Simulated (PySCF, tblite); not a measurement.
# C₄H₉NO₂: geometry, infrared bands, NMR shifts, spin-spin couplings, electronic excitations and core binding energies, part 3 of 3

tblite 0.8.0 and PySCF 2.14.0. Atoms count from 0. The steps go on from the part before.

## 8. Nuclear shieldings: HF/pcSseg-1

Job settings and geometry (Å):

```
{"job": {"kind": "nmr", "xc": "HF", "basis": "pcSseg-1", "pop": false}, "charge": 0, "multiplicity": 1}
C     -0.838349    -0.631550    -1.075235
C     -0.034106     0.026217     0.040138
C      1.101156     0.877153    -0.517010
C      0.459706    -0.983837     1.057373
N     -0.995073     1.002781     0.736535
O     -1.219052     0.847472     1.912455
O     -1.469234     1.874103     0.044830
H     -0.186002    -1.310836    -1.642672
H     -1.673161    -1.219749    -0.665677
H     -1.241869     0.126810    -1.759147
H      0.711232     1.642700    -1.200721
H      1.655607     1.374492     0.292841
H      1.802115     0.232987    -1.067160
H      1.146122    -1.682481     0.556673
H     -0.370965    -1.558026     1.488588
H      0.997421    -0.493986     1.879987
```

Level: GIAO HF/pcSseg-1 NMR shielding, non-relativistic, gas phase.

The log of the run:

```text
final grid: 126592 points
cycle   1  E = -360.4512547558  dE =  1.695e+00  |g| = 1.137e+00  |ddm| = 3.388e+00
cycle   2  E = -360.5614986669  dE = -1.102e-01  |g| = 9.745e-01  |ddm| = 1.131e+00
cycle   3  E = -360.7172313423  dE = -1.557e-01  |g| = 7.443e-02  |ddm| = 5.560e-01
cycle   4  E = -360.7195168496  dE = -2.286e-03  |g| = 1.806e-02  |ddm| = 1.102e-01
cycle   5  E = -360.7196447562  dE = -1.279e-04  |g| = 4.939e-03  |ddm| = 2.861e-02
cycle   6  E = -360.7196565809  dE = -1.182e-05  |g| = 1.718e-03  |ddm| = 9.701e-03
cycle   7  E = -360.7196576121  dE = -1.031e-06  |g| = 8.463e-04  |ddm| = 3.066e-03
cycle   8  E = -360.7196577961  dE = -1.840e-07  |g| = 2.980e-04  |ddm| = 8.443e-04
cycle   9  E = -360.7196578289  dE = -3.279e-08  |g| = 8.659e-05  |ddm| = 4.177e-04
cycle  10  E = -360.7196578344  dE = -5.515e-09  |g| = 3.970e-05  |ddm| = 1.767e-04
cycle  11  E = -360.7196578354  dE = -9.865e-10  |g| = 1.517e-05  |ddm| = 7.661e-05
converged SCF energy = -360.7196578354

GIAO shielding tensors (ppm)
atom      isotropic    diamagn.    paramagn.     s11        s22        s33       span
  0 C      163.341     245.551     -82.211    146.857    154.117    189.048     42.191
  1 C      113.153     245.267    -132.114     84.352     85.856    169.252     84.900
  2 C      163.359     245.560     -82.201    146.928    154.163    188.986     42.058
  3 C      165.429     245.541     -80.113    156.113    156.342    183.831     27.718
  4 N     -248.588     315.878    -564.466   -430.913   -403.433     88.582    519.495
  5 O     -361.237     397.506    -758.743   -780.142   -517.530    213.960    994.102
  6 O     -321.479     398.560    -720.040   -682.718   -508.520    226.800    909.518
  7 H       30.713      30.246       0.466     27.354     28.353     36.431      9.077
  8 H       30.420      29.840       0.580     26.015     28.484     36.760     10.745
  9 H       29.451      29.668      -0.217     25.082     27.991     35.280     10.199
 10 H       29.444      29.673      -0.229     25.080     27.974     35.279     10.199
 11 H       30.423      29.848       0.575     26.024     28.480     36.765     10.742
 12 H       30.717      30.256       0.461     27.348     28.369     36.433      9.086
 13 H       30.816      30.322       0.494     26.898     28.997     36.554      9.656
 14 H       29.749      29.920      -0.171     26.194     27.123     35.929      9.735
 15 H       29.764      29.924      -0.159     26.193     27.160     35.940      9.747
```

Run time: 6.7 s. Hardware: 1 thread of Intel Xeon 6975P-C, shared host; peak memory 0.95 GiB.

Key values: δ C1 77.7, C0 26.8, N4 514.3, O5 674.7, H7 1.52 ppm (means over like atoms).

## 9. Core-electron binding energies: SCAN, X2C

Same as in step 8 but for these lines:

```diff
@@ -1,2 +1,2 @@
-{"job": {"kind": "nmr", "xc": "HF", "basis": "pcSseg-1", "pop": false}, "charge": 0, "multiplicity": 1}
+{"job": {"kind": "xps"}, "charge": 0, "multiplicity": 1}
 C     -0.838349    -0.631550    -1.075235
```

Level: delta-SCF UKS SCAN, pcX-2 on the ionised atom, pcseg-1 elsewhere, spin-free X2C.

The log of the run:

```text
ground state, core basis on atom 0 (C), 174 functions
  cycle   1  E = -362.70103881  |g| = 1.09e+00
  cycle   2  E = -362.10122087  |g| = 2.15e+00
  cycle   3  E = -362.92614632  |g| = 2.09e-01
  cycle   4  E = -362.93438979  |g| = 1.16e-01
  cycle   5  E = -362.93515471  |g| = 1.05e-01
  cycle   6  E = -362.93738997  |g| = 1.90e-02
  cycle   7  E = -362.93746483  |g| = 5.26e-03
  cycle   8  E = -362.93746884  |g| = 8.57e-04
  cycle   9  E = -362.93747050  |g| = 3.99e-04
  E(ground) = -362.95828329 Eh
hole in C 1s of atom 0
  cycle   1  E = -351.67797388  |g| = 1.51e+00
  cycle   2  E = -351.00541784  |g| = 1.82e+00
  cycle   3  E = -352.15785820  |g| = 4.40e-01
  cycle   4  E = -352.03559143  |g| = 6.90e-01
  cycle   5  E = -352.22943634  |g| = 1.42e-01
  cycle   6  E = -352.23594058  |g| = 7.15e-02
  cycle   7  E = -352.23768041  |g| = 2.42e-02
  cycle   8  E = -352.23791405  |g| = 5.98e-03
  cycle   9  E = -352.23793003  |g| = 2.60e-03
  cycle  10  E = -352.23793351  |g| = 9.03e-04
  cycle  11  E = -352.23793393  |g| = 3.97e-04
  E(ion) = -352.25781844 Eh   <S^2> = 0.7675   hole on atom = 1.000   binding energy = 291.174 eV
ground state, core basis on atom 1 (C), 174 functions
  cycle   1  E = -362.94165948  |g| = 6.04e-02
  cycle   2  E = -362.94157003  |g| = 3.08e-02
  cycle   3  E = -362.94161487  |g| = 2.91e-02
  cycle   4  E = -362.94177601  |g| = 9.31e-03
  cycle   5  E = -362.94179010  |g| = 8.30e-04
  cycle   6  E = -362.94179117  |g| = 8.19e-04
  cycle   7  E = -362.94179111  |g| = 1.33e-04
  E(ground) = -362.96246320 Eh
hole in C 1s of atom 1
  cycle   1  E = -351.62040152  |g| = 1.52e+00
  cycle   2  E = -349.73896774  |g| = 2.58e+00
  cycle   3  E = -352.00441854  |g| = 7.19e-01
  cycle   4  E = -352.10587251  |g| = 5.14e-01
  cycle   5  E = -352.18479995  |g| = 1.93e-01
  cycle   6  E = -352.18701161  |g| = 1.80e-01
  cycle   7  E = -352.20021043  |g| = 2.20e-02
  cycle   8  E = -352.20042889  |g| = 6.85e-03
  cycle   9  E = -352.20046173  |g| = 2.52e-03
  cycle  10  E = -352.20046831  |g| = 1.62e-03
  cycle  11  E = -352.20047061  |g| = 4.52e-04
  E(ion) = -352.22079075 Eh   <S^2> = 0.7783   hole on atom = 1.000   binding energy = 292.296 eV
ground state, core basis on atom 4 (N), 174 functions
  cycle   1  E = -362.96198408  |g| = 7.75e-02
  cycle   2  E = -362.96174551  |g| = 4.59e-02
  cycle   3  E = -362.96148524  |g| = 6.00e-02
  cycle   4  E = -362.96206507  |g| = 2.00e-02
  cycle   5  E = -362.96214186  |g| = 6.05e-03
  cycle   6  E = -362.96214900  |g| = 7.56e-04
  cycle   7  E = -362.96214894  |g| = 6.97e-05
  E(ground) = -362.98077381 Eh
hole in N 1s of atom 4
  cycle   1  E = -347.15076737  |g| = 1.87e+00
  cycle   2  E = -344.58074895  |g| = 2.89e+00
  cycle   3  E = -347.61567620  |g| = 6.75e-01
  cycle   4  E = -347.61474357  |g| = 6.49e-01
  cycle   5  E = -347.73022172  |g| = 5.10e-01
  cycle   6  E = -347.78278305  |g| = 3.76e-01
  cycle   7  E = -347.84411464  |g| = 8.09e-02
  cycle   8  E = -347.84703438  |g| = 1.63e-02
  cycle   9  E = -347.84714515  |g| = 4.96e-03
  cycle  10  E = -347.84715488  |g| = 2.06e-03
  cycle  11  E = -347.84715742  |g| = 6.31e-04
  cycle  12  E = -347.84715696  |g| = 2.76e-04
  E(ion) = -347.86320971 Eh   <S^2> = 0.7750   hole on atom = 1.000   binding energy = 411.370 eV
ground state, core basis on atom 5 (O), 174 functions
  cycle   1  E = -362.96803783  |g| = 1.13e-01
  cycle   2  E = -362.95728789  |g| = 2.42e-01
  cycle   3  E = -362.96750594  |g| = 8.26e-02
  cycle   4  E = -362.96862463  |g| = 3.81e-02
  cycle   5  E = -362.96889216  |g| = 1.61e-03
  cycle   6  E = -362.96889334  |g| = 6.24e-04
  cycle   7  E = -362.96889450  |g| = 2.80e-04
  E(ground) = -362.98784765 Eh
hole in O 1s of atom 5
  cycle   1  E = -342.33707180  |g| = 2.22e+00
  cycle   2  E = -340.63940279  |g| = 2.89e+00
  cycle   3  E = -342.48114295  |g| = 1.30e+00
  cycle   4  E = -342.96223266  |g| = 7.37e-01
  cycle   5  E = -343.16104631  |g| = 1.48e-01
  cycle   6  E = -343.16681246  |g| = 8.83e-02
  cycle   7  E = -343.17077030  |g| = 1.99e-02
  cycle   8  E = -343.17090087  |g| = 8.94e-03
  cycle   9  E = -343.17094259  |g| = 2.00e-03
  cycle  10  E = -343.17094695  |g| = 1.15e-03
  cycle  11  E = -343.17094941  |g| = 6.10e-04
  cycle  12  E = -343.17094992  |g| = 2.59e-04
  E(ion) = -343.18939779 Eh   <S^2> = 0.7712   hole on atom = 1.000   binding energy = 538.743 eV
```

Run time: 36 s. Hardware: 1 thread of Intel Xeon 6975P-C, shared host; peak memory 0.7 GiB.

Binding energies by hole, beside the orbital energy of the ground state; the difference holds orbital relaxation and, for a density functional, its self-interaction error:

| hole | stands for | environment | ΔSCF (eV) | −ε (eV) | ⟨S²⟩ |
| --- | --- | --- | --- | --- | --- |
| C1s on C0 | C0, C2, C3 | methyl carbon | 291.17 | 274.0 | 0.768 |
| C1s on C1 | C1 | fully substituted sp3 carbon bonded to N | 292.30 | 275.7 | 0.778 |
| N1s on N4 | N4 | nitro nitrogen | 411.37 | 392.1 | 0.775 |
| O1s on O5 | O5, O6 | oxygen bonded to N | 538.74 | 517.4 | 0.771 |

Each hole run stands for the others of its class of like atoms.

## 10. Run by run: NMR shifts

Shifts (ppm), means over like atoms, with basis size and wall time:

| run | C1 | C0 | H7 | N4 | O5 | functions | time |
| --- | --- | --- | --- | --- | --- | --- | --- |
| PBE0/pcSseg-1 | 82.6 | 29.3 | 1.48 | 432.8 | 651.6 | 164 | 18 s |
| HF/pcSseg-1 | 77.7 | 26.8 | 1.52 | 514.3 | 674.7 | 164 | 6.7 s |
| measured | 85.2 | 26.9 | 1.59 | – | – | – | – |

Measured: solution, not stated per compound (mostly CDCl3 or CCl4); Pretsch, Buehlmann, Badertscher, Structure Determination of Organic Compounds, 4th ed. (2009).

## 11. Results

The summary covers parts 1 to 3.

| quantity | value |
| --- | --- |
| strongest single infrared mode (GFN2-xTB) | 1700 cm⁻¹, 434 km/mol |
| zero-point energy (GFN2-xTB) | 83.2 kcal/mol |
| point group | Cs |
| rotational constants (main isotopes) | 3.41, 2.54, 2.14 GHz |
| ¹³C shifts against TMS (PBE0/pcSseg-1, means over atoms taken as alike) | 82.6, 29.3 ppm |
| ¹H shifts against TMS (PBE0/pcSseg-1, means over atoms taken as alike) | 1.48 ppm |
| ¹⁵N shifts against NH3 (PBE0/pcSseg-1) | 432.8 ppm |
| ¹⁷O shifts against H2O (PBE0/pcSseg-1, means over atoms taken as alike) | 651.6 ppm |
| measured, and computed on the same scale | C1 δ 85.2, 82.6; C0 δ 26.9, 29.3; H7 δ 1.59, 1.48 ppm |
| largest coupling of the table (B3LYP/pcJ-1) | ¹J(C,H) C0–H7, 136.2 Hz |
| lowest singlet (B3LYP/def2-SVPD) | 4.32 eV (287 nm), f = 0.000 |
| brightest single state of those computed | state 5, 7.15 eV, f = 0.095 |
| lowest triplet | 3.78 eV |
| vertical ionisation energy (ΔSCF) | 10.84 eV |
| vertical electron affinity (ΔSCF) | -0.37 eV (unbound: the value hangs on the basis) |
| C1s binding energies, SCAN/pcX-2 | C1 292.30, C0 291.17 eV |
| N1s binding energies, SCAN/pcX-2 | N4 411.37 eV |
| O1s binding energies, SCAN/pcX-2 | O5 538.74 eV |
| range of the shift of N4 | 432.8 to 514.3 ppm |

**Reading.** No mode is imaginary among the 42: a minimum at this level. The strongest single mode, at 1700 cm⁻¹, moves mainly N4. Unscaled tight-binding wavenumbers are off by several per cent, some by more. Its intensities can rank the bands wrongly. Over 4 steps the energy fell by 0.039 eV; of the close pairs, C1–N4 changed most, 1.500 to 1.537 Å (PBE0/def2-SVP). The most deshielded carbon is C1 (fully substituted sp3 carbon bonded to N), at 82.6 ppm: pulled downfield by the heteroatom. At PBE0/pcSseg-1: Shielding is most anisotropic at O5, O6 (span 902 ppm, paramagnetic term -715 ppm). Against the measured ¹³C shifts the unscaled results are off by 2.5 ppm on average (signed mean -0.1, 2 signals). The one measured ¹H shift is missed by -0.11 ppm (computed less measured, unscaled). Vibration, temperature and solvent are missing from the calculation, and it holds one conformer, so part of the miss against the measured shifts is not the functional's. In the run at B3LYP/pcJ-1, the largest coupling of the table is C0–H7 (mean over like pairs), 136.2 Hz, of which the Fermi-contact term gives 134.5 Hz. The first singlet state (HOMO→LUMO 0.99) lies at 4.32 eV and is dark; of the 10 states computed, the strongest absorption comes from state 5 at 7.15 eV. The lowest triplet lies 0.54 eV below the lowest singlet (triplets in Tamm-Dancoff, singlets in full TDDFT). In ppm, N4 moves most: its shift spreads over 81.5 ppm, from 432.8 (PBE0/pcSseg-1) to 514.3 (HF/pcSseg-1).
